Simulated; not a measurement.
**Ca: single points about a listed cell**

Computed with an electronic-structure code (DFT PBE, scalar-relativistic, plane waves, PAW, unless a step's input says otherwise).

## Step 1: The starting structure

Symmetry: P6_3/mmc, No. 194, hexagonal system. Conventional cell: a = 3.980 Å, b = 3.980 Å, c = 6.520 Å, α = 90.00°, β = 90.00°, γ = 120.00°. Ca (site symmetry -6m2) has 12 Ca at 3.98 to 3.99 Å as nearest neighbours.

Structure file:

```xyz
2
Lattice="3.9800 0.0000 0.0000 -1.9900 3.4468 0.0000 0.0000 0.0000 6.5200" Properties=species:S:1:pos:R:3 pbc="T T T"
Ca    0.0000    2.2979    1.6300
Ca    1.9900    1.1489    4.8900
```

The structure comes from the Crystallography Open Database.

## Step 2: Another functional, on a distorted cell: r2SCAN

The change: strain xx, yy, zz, yz, xz, xy = +3.2, +3.2, -2.8, +0.0, +0.0, +0.0 %.

input.yaml

```yaml
crystal:
  lattice:
    - [4.1088719051, 0.0, 0.0]
    - [-2.0544359525, 3.5583874507, 0.0]
    - [0.0, 0.0, 6.3399176]
  atoms:
    - { symbol: Ca, position: [0.3333333333, 0.6666666667, 0.25] }
    - { symbol: Ca, position: [0.6666666667, 0.3333333333, 0.75] }
basis:
  ecutwfc: 500
kpoints:
  mp_grid: { grid: [12, 12, 8] }
hamiltonian:
  xc: r2scan
scf:
  occupations: { method: gaussian, width: 0.1 }
output:
  forces: true
  stress: true
  eigenvalues: true
```

On the command line:

```console
> dft run input.yaml --threads 1 --pin off --max-ram 1331MiB --backend cpu --events-out ev --progress --plain --runs-dir out
```

**Question.** How long does this run take on 1 thread of an x86-64 CPU, shared host, and how much memory does it need?

About 27 s, with a peak of 0.62 GiB.
